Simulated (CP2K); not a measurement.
**A CP2K job on C2H8OSi2 (SMILES CC(=O)[SiH2][SiH3])**

Aim: a single-point energy of C2H8OSi2.

Program for the calculation: CP2K 2026.2.

### 1 The structure to begin with

C2H8OSi2: 13 atoms, total charge 0, spin state singlet. SMILES: `CC(=O)[SiH2][SiH3]`. Geometry: a rough force-field guess.

Bond lengths: C1–C2 1.479 Å, C2–O3 1.242 Å, C2–Si4 1.950 Å, Si4–Si5 2.285 Å, C1–H6 1.129 Å, C1–H7 1.045 Å, C1–H8 1.115 Å, Si4–H9 1.542 Å, Si4–H10 1.444 Å, Si5–H11 1.447 Å, Si5–H12 1.477 Å, Si5–H13 1.441 Å. Some angles: C1–C2–O3 124.6°, C1–C2–Si4 117.6°, O3–C2–Si4 117.7°, C2–Si4–Si5 105.1°, C2–C1–H6 109.6°, C2–C1–H7 113.7°, C2–C1–H8 106.0°, C2–Si4–H9 106.6°, C2–Si4–H10 111.8°, Si5–Si4–H9 111.3°.

### 2 The input as written

Contents of calc.inp:

```
&GLOBAL
 PROJECT_NAME calc
 RUN_TYPE ENERGY
 PRINT_LEVEL MEDIUM
&END GLOBAL
&FORCE_EVAL
 METHOD QS
 &DFT
  CHARGE 0
  MULTIPLICITY 1
  &QS
   METHOD XTB
   EPS_DEFAULT 1.0E-10
   &XTB
    GFN_TYPE 1
    CHECK_ATOMIC_CHARGES F
   &END XTB
  &END QS
  # no periodic images
  &POISSON
   PERIODIC NONE
   POISSON_SOLVER ANALYTIC
  &END POISSON
  # SCF settings
  &SCF
   SCF_GUESS ATOMIC
   EPS_SCF 1.0E-06
   MAX_SCF 83
   ADDED_MOS 4
   &DIAGONALIZATION
    ALGORITHM STANDARD
   &END DIAGONALIZATION
   &MIXING
    METHOD PULAY_MIXING
    ALPHA 0.4
    NBUFFER 8
   &END MIXING
   &SMEAR ON
    METHOD FERMI_DIRAC
    ELECTRONIC_TEMPERATURE [K] 300
   &END SMEAR
  &END SCF
  # extra output
  &PRINT
   &MOMENTS
    PERIODIC F
    REFERENCE COM
    MAX_MOMENT 1
   &END MOMENTS
   &MO ON
    ENERGIES T
    OCCUPATION_NUMBERS T
    NDIGITS 6
    &EACH
     QS_SCF 0
    &END EACH
    ADD_LAST NUMERIC
   &END MO
   &HIRSHFELD OFF
   &END HIRSHFELD
  &END PRINT
 &END DFT
 # structure
 &SUBSYS
  &CELL
   ABC [angstrom] 14.1 12.3 11.8
   PERIODIC NONE
  &END CELL
  &COORD
   UNIT bohr
   C     -3.8514508     0.5525559     1.0049564
   C     -1.8269872     1.2559120    -0.7891496
   O     -2.1673269     1.7481856    -3.0585217
   Si     1.6310226     1.3343356     0.4811243
   Si     3.4784189    -2.2525535    -1.0573018
   H     -4.0392896     2.0630140     2.5008636
   H     -3.6369669    -1.2526994     1.7746418
   H     -5.6584069     0.7103481    -0.0674632
   H      1.4539553     1.2681952     3.3886569
   H      2.9018634     3.6558642    -0.1810358
   H      3.7424136    -2.2041766    -3.7794522
   H      2.0615022    -4.5223036    -0.2619160
   H      5.9498027    -2.4222509     0.0727545
  &END COORD
  &TOPOLOGY
   &CENTER_COORDINATES
   &END CENTER_COORDINATES
  &END TOPOLOGY
 &END SUBSYS
&END FORCE_EVAL
```

Command:

```sh
$ OMP_NUM_THREADS=1 cp2k.psmp -i calc.inp > calc.out 2>&1
```

The program printed:

```text
CP2K| version string:                                       CP2K version 2026.2
 CP2K| Input file name                                                  calc.inp

 GLOBAL| Basis set file name                                           BASIS_SET
 GLOBAL| Potential file name                                           POTENTIAL
 GLOBAL| Coordinate file name                                      __STD_INPUT__
 GLOBAL| Method name                                                        CP2K
 GLOBAL| Project name                                                       calc
 GLOBAL| Run type                                                         ENERGY
 GLOBAL| FFT library                                                       FFTW3
 GLOBAL| Diagonalization library                                       ScaLAPACK
 GLOBAL| Global print level                                               MEDIUM
 GLOBAL| Total number of message passing processes                             1
 GLOBAL| Number of threads for this process                                    1
 GLOBAL| CPU model name                                 Intel(R) Xeon(R) 6975P-C

[... 37 lines left out ...]
 xTB| tblite SCC mixer min weight:                                     1.000E+00
 xTB| tblite SCC mixer max weight:                                     1.000E+05
 xTB| tblite SCC mixer weight factor:                                  1.000E-02
[... 137 lines left out ...]
 Number of electrons:                                                         30
 Number of occupied orbitals:                                                 15
 Number of molecular orbitals:                                                19

 Number of orbital functions:                                                 46
 Number of independent orbital functions:                                     46

 SCF WAVEFUNCTION OPTIMIZATION

  Step     Update method      Time    Convergence         Total energy    Change
  ------------------------------------------------------------------------------
     1 NoMix/Diag. 0.40E+00    0.0     1.76305837       -16.6857032517 -1.67E+01
     2 Mixing/Diag.0.40E+00    0.0     1.64096431       -15.5070713276  1.18E+00

 *******************************************************************************
 *   ___                                                                       *
 *  /   \                                                                      *
 * [ABORT]                                                                     *
 *  \___/              Pulay method not available for Charge Mixing            *
 *    |                                                                        *
 *  O/|                                                                        *
 * /| |                                                                        *
 * / \                                                  qs_charge_mixing.F:192 *
 *******************************************************************************

 ===== Routine Calling Stack =====

            8 charge_mixing
            7 build_gfn1_xtb_ks_matrix
            6 rebuild_ks_matrix
            5 qs_ks_update_qs_env
            4 scf_env_do_scf_inner_loop
            3 scf_env_do_scf
            2 qs_energies
            1 CP2K
```

It took 0.89 s on 1 thread of Intel Xeon 6975P-C (Granite Rapids), shared host; peak memory 0.19 GiB.

### 3 What went wrong

The run ended with an error.

The telling line is `\___/              Pulay method not available for Charge Mixing`. To mend it: mixing BROYDEN_MIXING in place of PULAY_MIXING. As typed, the program can't run this.
